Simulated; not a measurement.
# PtAs (zincblende): from the first guess to the electronic structure, part 2 of 2

What volume does PtAs (zincblende) take, and is it a metal or an insulator at this level? The pressure is brought towards zero step by step, and the electronic structure follows. This structure was made by substitution into a known type, so it needn't be the compound's stable form.

DFT PBE, scalar-relativistic, plane waves, PAW. The steps go on from the part before.

## Step 7: The electronic structure

Contents of input.yaml:

```yaml
crystal:
  lattice:
    - [0.0, 2.8129469837, 2.8129469837]
    - [2.8129469837, 0.0, 2.8129469837]
    - [2.8129469837, 2.8129469837, 0.0]
  atoms:
    - { symbol: Pt, position: [0.0, 0.0, 0.0] }
    - { symbol: As, position: [0.25, 0.25, 0.25] }
basis:
  ecutwfc: 420
  ecutrho_ratio: 4
kpoints:
  mp_grid: { grid: [12, 12, 12] }
  band_path:
    path:
      - [[0.0, 0.0, 0.0], [-0.5, -0.5, 0.0], [-0.375, -0.375, 0.25]]
      - [[-0.375, 0.0, 0.375], [0.0, 0.0, 0.0], [0.0, 0.0, 0.5], [-0.5, -0.25, 0.25], [-0.5, -0.5, 0.0]]
    npoints: 14
hamiltonian:
  xc: pbe
scf:
  occupations: { method: gaussian, width: 0.05 }
  n_extra_bands: 11
output:
  forces: true
  stress: true
  eigenvalues: true
  populations: true
  dos: { projected: true, de: 0.02, nscf_kmesh: { grid: [18, 18, 18] } }
  bader: true
  write_density: true
  write_potential: true
  elf: true
  volumetric_format: npy
```

Launch:

```
$ dft run input.yaml --threads 2 --pin off --max-ram 2662MiB --backend cpu --events-out ev --progress --plain --runs-dir out
```

Standard output:

```text
Warning: RAYON_NUM_THREADS=2 ignored (pool sized by the plan → 2); use --threads N
scf.n_extra_bands = 11 over 17 filled bands (N_el = 33.0): the run solves 28 bands
Engine: dft, aarch64-unknown-linux-gnu
Pseudopotentials: kind: paw
Pseudopotential: Pt, paw, valence charge 18, recommended cutoff 420 eV (normal), Pt.paw
Pseudopotential: As, paw, valence charge 15, recommended cutoff 420 eV (normal), As.paw
Functional definition: PBE
  parameter kappa = 0.804
  parameter beta = 0.06672455060314922
  exchange = pbe_x(kappa = kappa, mu = beta*pi^2/3)
  correlation = pbe_c(beta = beta)
Crystal: 2 atoms, lattice volume = 44.516 Å³
Basis set: ecut = 420 eV, 893 PW (Γ), exchange–correlation on 54×54×54 points (8 copies of the dense FFT grid, shifted against one another)
Bands: 28, of which v1, the nominal top of the filled ones, is band 17 counted from 1 (16 counted from 0)
Symmetry: 24 space group operations
Space group: F-43m (ITA 216), of the structure as read, at distance tolerance 3.5e-5 Å
k-points: 72 of 1728 (time reversal used)
Non-local potential: Pt, projectors of the file, l = 0: 3, l = 1: 2, l = 2: 2, l = 3: 1
Non-local potential: As, projectors of the file, l = 0: 2, l = 1: 2, l = 2: 3, l = 3: 1
PAW form: soft (Blöchl's): semilocal exchange-correlation on the pseudo side does not see the compensation charge
PAW one-centre angular grid: Pt, 590 points (default); XC on 64 Gauss nodes
PAW one-centre angular grid: As, 590 points (default); XC on 64 Gauss nodes
Initial density: superposition of atomic densities (neutral atoms: chi_scale 0, normalization atom), corrected by the library's trained network
Initial wavefunctions: pseudopotential atomic-orbital guess
Functional: x = pbe(κ = 0.804, μ = 0.2195149727645171), c = pbe(β = 0.06672455060314922)
SCF iter   1: F=—  HF=-17379.428101 eV  |F-HF|=—  |Δ(HF+E_count)|=         —  Δρ=3.47e-3  dr2=7.15e-3  ethr=1.77e-3  ⟨swp⟩=5.7  Hψ=9242  notcnv=0  defer=90
preconditioner: auto → LDOS  [metal: Δε(μ)=0.031 eV  Ē_g=15.432 eV  σ=0.050 eV  W_gap=0.33  n_scr=14 (ndim 8)  ℏωp=21.6 eV  f_vac=0.052  D(μ)=1.21/eV (n_scr^D=8)  β→1.0]
SCF iter   2: F=—  HF=-17379.427961 eV  |F-HF|=—  |Δ(HF+E_count)|=   1.39e-4  Δρ=1.64e-3  dr2=1.20e-3  ethr=2.17e-5  ⟨swp⟩=2.0  Hψ=3523  notcnv=0  defer=367
SCF iter   3: F=—  HF=-17379.427724 eV  |F-HF|=—  |Δ(HF+E_count)|=   2.37e-4  Δρ=3.01e-4  dr2=3.80e-5  ethr=3.64e-6  ⟨swp⟩=2.0  Hψ=2760  notcnv=0  defer=367
SCF iter   4: F=—  HF=-17379.427718 eV  |F-HF|=—  |Δ(HF+E_count)|=   5.83e-6  Δρ=4.01e-5  dr2=8.36e-7  ethr=1.15e-7  ⟨swp⟩=2.0  Hψ=2537  notcnv=0  defer=367
SCF iter   5: F=—  HF=-17379.427719 eV  |F-HF|=—  |Δ(HF+E_count)|=   8.57e-8  Δρ=1.31e-5  dr2=5.95e-8  ethr=2.53e-9  ⟨swp⟩=2.0  Hψ=2546  notcnv=0  defer=367
SCF iter   6: F=-17379.427718 eV  HF=-17379.427718 eV  |F-HF|=2.04e-9  |Δ(HF+E_count)|=   3.04e-8  Δρ=3.78e-6  dr2=4.40e-9  ethr=1.80e-10  ⟨swp⟩=12.2  Hψ=12662  notcnv=0
SCF 1 converged in 6 iterations: F = -17379.427718 eV  dr2 = 4.40e-9
NSCF: frozen V_eff on 86 k-points
NSCF: frozen V_eff on 195 k-points
SCF converged after 6 iterations
Free energy (F): -17379.427718 eV
Harris-Foulkes:  -17379.427718 eV  (|F-HF|=2.04e-9)
Internal energy: -17379.426180 eV  (E = F + TS)
E sigma→0 (E₀):  -17379.426949 eV
Entropy (-TS):   -0.001538 eV (-0.769 meV/atom)
Fermi energy:    12.124440 eV
--- Per-component energies (eV) ---
  E_band       = -546.194226
  E_kinetic    = 740.527277
  E_local      = -4111.251364  (includes V_loc(G=0)·N_el)
  E_nonlocal   = -469.403783
  E_hartree    = 1867.459172
  E_xc         = -340.237292
  E_vxc        = -381.040815  (∫ρ·V_xc dr)
  E_paw        = -11291.040959  (= ΣΔE_a)
  E_vpaw       = -59.942861  (= ΣTr[D̂ρ^β])
  E_aug_tail   = 0.000194  (compensation charges beyond the density's cutoff)
  E_ewald      = -3775.479424
  E_smearing   = -0.001538  (= −TS)
  E_closure    = 0.000000  (closes the sum)
  Σ components = -17379.427718   (vs F -17379.427718, Δ=0.00e0)
--- Forces (eV/Å), atoms counted from 1 ---
  atom   1  Pt    -0.00000000    -0.00000000    -0.00000000
  atom   2  As    -0.00000000     0.00000000     0.00000000
  max |Σ_I F_I| component: 3.33e-16 eV/Å
--- Stress (GPa, compression-positive) ---
       -0.047596      -0.000000       0.000000
       -0.000000      -0.047596      -0.000000
        0.000000      -0.000000      -0.047596
  P = ⅓ Tr σ = -0.0476 GPa (-0.476 kbar)
--- Band table (eV; the first three rows and the last of 72) ---
  k-point 0: bands = ["-86.5552", "-40.8019", "-40.8019", "-40.8019", "-24.0246", "-24.0246", "-24.0246", "-24.0144", "-24.0144", "-0.6451", "6.8843", "6.8843", "6.8843", "8.9321", "8.9321", "14.4457", "15.9652", "15.9652", "15.9652", "19.0952", "19.0952", "19.0952", "23.0310", "25.3104", "25.3104", "25.3104", "26.2849", "26.2849"]
  k-point 1: bands = ["-86.5551", "-40.8023", "-40.8020", "-40.8020", "-24.0249", "-24.0247", "-24.0247", "-24.0143", "-24.0143", "-0.5808", "6.8342", "6.9149", "6.9149", "8.9222", "8.9222", "14.2394", "15.7971", "15.7971", "15.8036", "19.0073", "19.2718", "19.2718", "23.5776", "24.8236", "24.8236", "25.0750", "26.9883", "26.9883"]
  k-point 2: bands = ["-86.5551", "-40.8032", "-40.8021", "-40.8021", "-24.0255", "-24.0248", "-24.0248", "-24.0142", "-24.0142", "-0.3990", "6.7170", "6.9954", "6.9954", "8.9064", "8.9064", "13.3554", "15.3778", "15.3778", "15.7721", "19.0812", "19.6813", "19.6813", "23.6958", "24.3491", "24.3491", "26.0528", "28.1277", "28.1277"]
  k-point 71: bands = ["-86.5550", "-40.8061", "-40.8051", "-40.8038", "-24.0277", "-24.0266", "-24.0255", "-24.0138", "-24.0134", "0.8618", "6.9313", "6.9867", "7.9973", "8.8466", "9.4040", "9.9107", "10.3569", "12.0824", "19.4003", "19.4817", "20.4917", "21.0439", "26.6872", "26.7211", "27.0231", "28.0781", "28.7649", "32.4608"]
--- Löwdin populations: 2 sites ---
  site symbol       q [e]
     0     Pt     17.6550
     1     As     15.1462
  spilling = 0.006026 (of n_electrons = 33.000000)
--- Bader charges: 2 sites ---
  site symbol  charge [e]  shift [e]
     0     Pt     -0.3973     0.0011
     1     As      0.3973     0.0011
  estimated error of the sums over rays = 2.5e-4 e
```

It took 26 s on 2 threads of Arm Neoverse V2, shared host; peak memory 0.41 GiB.

Read off: volume 22.258 Å³/atom, pressure -0.05 GPa, no gap.

Levels next to the Fermi level at the named points, in eV from the Fermi level:

```
point             filled           empty
    Γ  -5.24 -3.19 -3.19  2.32 3.84 3.84
    X  -2.55 -0.80 -0.80       5.10 5.57
    U  -3.05 -2.16 -1.16       0.13 5.48
    K  -3.05 -2.16 -1.16       0.13 5.48
    L  -3.02 -3.02 -2.68  1.68 1.68 3.81
    W  -2.21 -1.77 -0.04
```


Bands that cross the Fermi level on the path (counted from 0), with the number of crossings: 15: 3, 16: 3, 17: 3.

The density of states, summed over windows 1 eV wide (Fermi level at zero):

```
from  to  total  Pt 5d  As 4p  Pt 6s
  -7  -6   0.07   0.02   0.04   0.01
  -6  -5   2.23   0.88   1.03   0.28
  -5  -4   3.67   2.38   1.19   0.08
  -4  -3   2.98   2.81   0.08   0.05
  -3  -2   1.89   1.59   0.15   0.05
  -2  -1   0.96   0.54   0.26   0.04
  -1   0   1.14   0.46   0.52   0.03
   0   1   1.37   0.47   0.75   0.02
   1   2   1.11   0.31   0.65   0.03
   2   3   0.46   0.12   0.28   0.02
   3   4   0.17   0.04   0.10   0.02
   4   5   0.52   0.02   0.12   0.21
   5   6   1.28   0.03   0.19   0.33
```

The projection uses the shells of the potentials' files: it has no valence p orbitals on Pt, so such weight is missing from the shares.

The maps below are laid out on this run's own conventional cell (a, b, c = 5.626, 5.626, 5.626 Å).

Density in a lattice plane of the grid's cell (edges 5.63 and 5.63 Å, at 0.000 of the third edge), which holds Pt.

Ten even steps from '0' (0.02 e/Å³) to '9' (12.05 e/Å³):
```
874200000000000000000247
442100000000000000000124
110000000000000000000001
000000000000000000000000
000000000000000000000000
000000000000000000000000
000000000001110000000000
000000000124442100000000
000000000247874200000000
000000001368986310000000
000000000247874200000000
000000000124442100000000
000000000001110000000000
000000000000000000000000
000000000000000000000000
000000000000000000000000
110000000000000000000001
442100000000000000000124
874200000000000000000247
986310000000000000001368
```
Columns run along the first of these edges and rows up along the second, over one cell in 24 and 20 even steps from the bottom left corner. Atoms in the plane (fractional): Pt at (0.00, 0.00), Pt at (0.50, 0.50).

ELF in the same plane.

Ten even steps from '0' (0.01) to '9' (0.68):
```
999754431000000013445799
987544432100000123444578
765444433211111233444456
444445544322222344554444
444445554444444445554444
222344554444444445544322
111233444456765444433211
000123444578987544432100
000013445799999754431000
000012446899999864421000
000013445799999754431000
000123444578987544432100
111233444456765444433211
222344554444444445544322
444445554444444445554444
444445544322222344554444
765444433211111233444456
987544432100000123444578
999754431000000013445799
999864421000000012446899
```
Columns run along the first of these edges and rows up along the second, over one cell in 24 and 20 even steps from the bottom left corner. Atoms in the plane (fractional): Pt at (0.00, 0.00), Pt at (0.50, 0.50).

Both are smooth fields of the valence electrons: close to the nuclei they are not physical.

The highest ELF values outside the cores: 0.63 in the shell around As, 0.8 Å from As.

ELF in the plane through atom 1 (Pt) and two of its nearest As neighbours, 7.2 Å on a side, that atom in the middle and its first bond to the right.

Ten even steps from '0' (0.01) to '9' (0.68):
```
8654322355553210002344444
5555446788887420000233333
8997558875688631000011111
9998658843258741000000000
9998558853378741000000000
7875457888898632101222211
4433334678765443335666642
3322112344456654578888875
1110001234799975688545786
0000001235899985697342686
1100001235799975688545886
3211000234566644578889875
7642000123443333345776544
8863100011222211113445777
6874100000000000013358999
5875100000000000013369999
8874100001111100012357998
8754321244443210012345554
5554445678876420001233333
```
Atoms in the plane (Å from the middle): As (2.4, 0.0), Pt (3.2, -2.3), As (-0.8, 2.3), Pt (0.0, 0.0), Pt (-3.2, 2.3).

## Step 8: Results

The summary covers parts 1 to 2. Changes of volume or cell count from the first structure of part 1.

| quantity | value |
| --- | --- |
| space group | F-43m (No. 216) |
| conventional cell | a = 5.626 Å, b = 5.626 Å, c = 5.626 Å, α = 90.00°, β = 90.00°, γ = 90.00° |
| volume | 22.258 Å³/atom |
| pressure | -0.05 GPa |
| gap | none (metal) |
| states at the Fermi level | 1.5 per eV per cell |
| Bader charges | Pt -0.40; As +0.40 e |
| highest ELF outside the cores | 0.63, about 0.8 Å from As |

In words: Over the 4 runs shown the cell moved from 16.17 to 22.26 Å³/atom, a change of +37.6 %, where the pressure is zero within 0.05 GPa. There is no gap at this level of theory; the largest share of the states at the Fermi level is As 4p (55 % of the projected weight, then Pt 5d with 39 %). As gives up the most charge, +0.40 e by Bader's partition. Spin–orbit coupling is left out, though the cell holds Pt; in elements this heavy it can shift levels and gaps by tenths of an eV.
